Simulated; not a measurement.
A first try at a single point in a Gaussian basis of C₄H₉ClSi, SMILES C=C(C[SiH3])CCl, using the program's Python interface.

The script, `energy_c4h9clsi.py`:
```python
"""Single point of C4H9ClSi."""

import dft

GEOMETRY = """
C    -0.46150    0.74970    1.50230
C    -0.52180    0.40290    0.20650
C     0.72130    0.44890   -0.64720
Si    1.82390   -1.02290   -0.28960
C    -1.83460   -0.03310   -0.39240
Cl   -2.94820    1.35270   -0.51470
H     0.47540    1.06650    1.95080
H    -1.34820    0.71910    2.12850
H     0.45740    0.42730   -1.72530
H     1.28400    1.38770   -0.45700
H     1.08390   -2.26350   -0.56440
H     2.23510   -0.99850    1.12200
H     3.01530   -0.96000   -1.14860
H    -1.68620   -0.45380   -1.40900
H    -2.29570   -0.82300    0.23790
"""

system = dft.Crystal.molecule()
for line in GEOMETRY.strip().splitlines():
    symbol, *xyz = line.split()
    system = system.atom(symbol, [float(v) for v in xyz])

calculation = system.calculation().basis(gaussian="6-31G*").functional("PBE0")
data = calculation.session().plan(threads=1).execute().report

print("reference energy %16.6f eV" % data["reference_energy_ev"])
print("total energy     %16.6f eV" % data["energy_ev"])
print("occupied (up, down):", data["n_occupied"], " virtual:", data["n_virtual"], " frozen:", data["n_frozen"])

state = data["mean_field"]["state"]
print(f"mean field: {state['energy']['hartree']:.7f} Ha, <S^2> = {abs(state['spin_squared']):.4f}, stability: {state.get('stability', {}).get('kind')}")
```

Running `python energy_c4h9clsi.py` prints:
```text
reference energy    -24680.603073 eV
Traceback (most recent call last):
  File "energy_c4h9clsi.py", line 32, in <module>
    print("total energy     %16.6f eV" % data["energy_ev"])
                                         ~~~~^^^^^^^^^^^^^
KeyError: 'energy_ev'
```

Why does it end like this?

The fault: the report has no such key (the free energy stands under free_energy_ev). The correction:

```diff
--- before
+++ after
@@ -31,3 +31,3 @@
 print("reference energy %16.6f eV" % data["reference_energy_ev"])
-print("total energy     %16.6f eV" % data["energy_ev"])
+print("total energy     %16.6f eV" % data["free_energy_ev"])
 print("occupied (up, down):", data["n_occupied"], " virtual:", data["n_virtual"], " frozen:", data["n_frozen"])
```

With that change:

```console
$ python energy_c4h9clsi.py
reference energy    -24680.603073 eV
total energy        -24680.603073 eV
occupied (up, down): [32, 32]  virtual: [84, 84]  frozen: 0
mean field: -906.9954338 Ha, <S^2> = 0.0000, stability: minimum
```

Notes:
- Total energies depend on the basis set; only differences at equal settings carry meaning.
- The geometry is a force-field or estimated start, not a minimum of this method, and the basis set is short of its limit.
- Finished in 5.7 s on 1 thread of Arm Neoverse V2 (shared host), peak memory 0.33 GiB.

(A comment or docstring line of the script was reworded after the run, the code is as it ran; lines on the test bed's own set-up are left out of the output.)
